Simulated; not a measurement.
**An O vacancy and an O vacancy in bixbyite In2O3, 78 atoms, charge +2**

Aim: let the atoms about the defect relax, then find its formation energy and its levels in the gap by PBEsol, HSE06 and r²SCAN.

Program: an electronic-structure code, PAW, plane waves. These are calculated values, not measurements.

**1. Starting point**

78 atoms (32 In, 46 O); a = 10.161 Å, b = 10.161 Å, c = 10.161 Å, α = 90.00°, β = 90.00°, γ = 90.00°. All atoms were shaken off their sites by about 0.02 Å along each axis. Defect site 1: (0.610, 0.345, 0.382). Defect site 2: (0.618, 0.390, 0.655).

The runs, in order: (2) PBEsol relaxation at the single k point (¼, ¼, ¼), on 1 × NVIDIA GB200 with 8 threads of Arm Neoverse-V2; (3) HSE06 single point at the single k point (¼, ¼, ¼), on 1 × NVIDIA GB200 with 8 threads of Arm Neoverse-V2; (4) r²SCAN single point at the single k point (¼, ¼, ¼), on 1 × NVIDIA GB200 with 8 threads of Arm Neoverse-V2.

**2. Relaxation of the positions (PBEsol)**

in.yaml reads:

```yaml
crystal:
  lattice:
    - [10.161438, 0.000000, 0.000000]
    - [0.000000, 10.161438, 0.000000]
    - [0.000000, 0.000000, 10.161438]
  atoms:
    - { symbol: In, position: [0.251388, 0.249695, 0.250122] }
    - { symbol: In, position: [0.462738, 0.002609, 0.247823] }
    - { symbol: In, position: [0.034139, 0.002578, 0.748303] }
    - { symbol: In, position: [0.251124, 0.467391, 0.000178] }
    - { symbol: In, position: [0.749666, 0.035233, 0.002083] }
    - { symbol: In, position: [0.001560, 0.251643, 0.464126] }
    - { symbol: In, position: [0.002440, 0.748936, 0.036375] }
    - { symbol: In, position: [0.033593, 0.497962, 0.248561] }
    - { symbol: In, position: [0.249088, 0.031929, 0.499456] }
    - { symbol: In, position: [0.500966, 0.250572, 0.034358] }
    - { symbol: In, position: [0.535316, 0.501804, 0.251780] }
    - { symbol: In, position: [0.750674, 0.531514, 0.995591] }
    - { symbol: In, position: [0.251374, 0.965456, 0.004455] }
    - { symbol: In, position: [0.497487, 0.251352, 0.531915] }
    - { symbol: In, position: [0.537364, 0.999060, 0.749196] }
    - { symbol: In, position: [0.966910, 0.997126, 0.248694] }
    - { symbol: In, position: [0.753433, 0.250633, 0.250613] }
    - { symbol: In, position: [0.749566, 0.464879, 0.499608] }
    - { symbol: In, position: [0.252448, 0.538278, 0.498663] }
    - { symbol: In, position: [0.999864, 0.749700, 0.536411] }
    - { symbol: In, position: [0.999263, 0.250207, 0.966680] }
    - { symbol: In, position: [0.249114, 0.752483, 0.251477] }
    - { symbol: In, position: [0.502616, 0.747576, 0.463307] }
    - { symbol: In, position: [0.248951, 0.249882, 0.751152] }
    - { symbol: In, position: [0.467423, 0.501859, 0.752667] }
    - { symbol: In, position: [0.751540, 0.750205, 0.749281] }
    - { symbol: In, position: [0.252115, 0.750636, 0.749091] }
    - { symbol: In, position: [0.748045, 0.749340, 0.247821] }
    - { symbol: In, position: [0.748628, 0.251454, 0.747685] }
    - { symbol: In, position: [0.964855, 0.495507, 0.749399] }
    - { symbol: In, position: [0.748426, 0.962935, 0.502216] }
    - { symbol: In, position: [0.498377, 0.751491, 0.968467] }
    - { symbol: O, position: [0.394752, 0.151774, 0.380466] }
    - { symbol: O, position: [0.113202, 0.151531, 0.620152] }
    - { symbol: O, position: [0.380505, 0.390261, 0.155461] }
    - { symbol: O, position: [0.383448, 0.611494, 0.346914] }
    - { symbol: O, position: [0.617026, 0.106634, 0.153789] }
    - { symbol: O, position: [0.152683, 0.379911, 0.389472] }
    - { symbol: O, position: [0.345837, 0.380297, 0.614165] }
    - { symbol: O, position: [0.154521, 0.619527, 0.110653] }
    - { symbol: O, position: [0.110372, 0.343932, 0.117204] }
    - { symbol: O, position: [0.115760, 0.104201, 0.343493] }
    - { symbol: O, position: [0.344795, 0.118989, 0.107183] }
    - { symbol: O, position: [0.611563, 0.654147, 0.120743] }
    - { symbol: O, position: [0.389743, 0.844327, 0.119430] }
    - { symbol: O, position: [0.844174, 0.880834, 0.110393] }
    - { symbol: O, position: [0.654491, 0.381044, 0.110727] }
    - { symbol: O, position: [0.885239, 0.112371, 0.846690] }
    - { symbol: O, position: [0.656892, 0.119033, 0.610354] }
    - { symbol: O, position: [0.847077, 0.117479, 0.391096] }
    - { symbol: O, position: [0.382205, 0.106828, 0.654308] }
    - { symbol: O, position: [0.892135, 0.346065, 0.620809] }
    - { symbol: O, position: [0.890724, 0.152494, 0.118942] }
    - { symbol: O, position: [0.883610, 0.390416, 0.346491] }
    - { symbol: O, position: [0.880695, 0.608153, 0.155607] }
    - { symbol: O, position: [0.109891, 0.843393, 0.884808] }
    - { symbol: O, position: [0.117158, 0.609950, 0.654330] }
    - { symbol: O, position: [0.117150, 0.390098, 0.843712] }
    - { symbol: O, position: [0.111382, 0.652215, 0.381875] }
    - { symbol: O, position: [0.619142, 0.889741, 0.344584] }
    - { symbol: O, position: [0.118355, 0.890694, 0.152745] }
    - { symbol: O, position: [0.346089, 0.880370, 0.391874] }
    - { symbol: O, position: [0.152991, 0.883134, 0.611439] }
    - { symbol: O, position: [0.343745, 0.618383, 0.890202] }
    - { symbol: O, position: [0.388574, 0.346361, 0.883323] }
    - { symbol: O, position: [0.612147, 0.151877, 0.881589] }
    - { symbol: O, position: [0.152080, 0.116191, 0.888214] }
    - { symbol: O, position: [0.892011, 0.656597, 0.880676] }
    - { symbol: O, position: [0.880599, 0.887846, 0.658726] }
    - { symbol: O, position: [0.653703, 0.878531, 0.887803] }
    - { symbol: O, position: [0.608242, 0.845533, 0.617305] }
    - { symbol: O, position: [0.386699, 0.653801, 0.617794] }
    - { symbol: O, position: [0.890724, 0.847168, 0.384091] }
    - { symbol: O, position: [0.618953, 0.606754, 0.848734] }
    - { symbol: O, position: [0.386170, 0.891511, 0.845537] }
    - { symbol: O, position: [0.842515, 0.618371, 0.611469] }
    - { symbol: O, position: [0.655726, 0.616217, 0.391119] }
    - { symbol: O, position: [0.846620, 0.381796, 0.889245] }
  symmetry: { detect: false }
kpoints:
  mp_grid: { grid: [1, 1, 1], shift: [0.25, 0.25, 0.25] }
hamiltonian:
  xc: pbesol
total_charge: 2
scf:
  occupations: { method: fermi_dirac, width: 0.01 }
relax:
  f_tol: 0.03
  max_steps: 80
  escape_saddle: false
  adjacent_minimum: "off"
output:
  forces: true
  eigenvalues: true
  populations: true
  charged_corrections: { epsilon: 9 }
```

Started as:

```bash
$ dft run in.yaml --threads 8 --pin off --max-ram 118750MiB --runs-dir r --events-out ev --progress --plain --backend cuda --devices 0, --max-vram 170GiB
```

Further steps of the session: HSE06 single point; r²SCAN single point.

**Question.** What will these runs give? Wanted: for each run, formation energy; host gap; top filled to lowest empty.

As calculated:

| level | time | formation energy (eV) | host gap (eV) | top filled to lowest empty (eV) |
| --- | --- | --- | --- | --- |
| PBEsol, relaxation | 5.1 s (GPU) | 3.85 | 1.02 | 1.51 |
| HSE06 | 25 s (GPU) | 2.03 | 2.62 | 2.37 |
| r²SCAN | 4.1 s (GPU) | 4.09 | 1.64 | 1.84 |

```
     quantity                             value
   relaxation  6 recorded steps, 1.71 eV gained
largest shift                     0.25 Å (In11)
```

The relaxation lowers the energy by 1.71 eV; the largest shift is 0.25 Å (In11). The formation energy at E_F = VBM goes from 3.85 eV (PBEsol) to 2.03 eV (HSE06), as the host gap goes from 1.02 to 2.62 eV. The reservoirs are the elements' reference phases; where the defect changes the composition, the value depends on that choice. r²SCAN puts 1 localised level over 0.1 eV inside the gap, at 0.90 (filled) eV, the tightest of them shared by about 11 atoms. The price of HSE06 is about 6.1 times the time of r²SCAN here. The host's edges were read at Γ, so band-like levels at this k point need not coincide with them. Finite-cell errors of some tenths of an eV remain in such numbers. The dielectric constant of 9 in the correction is an assumed value.
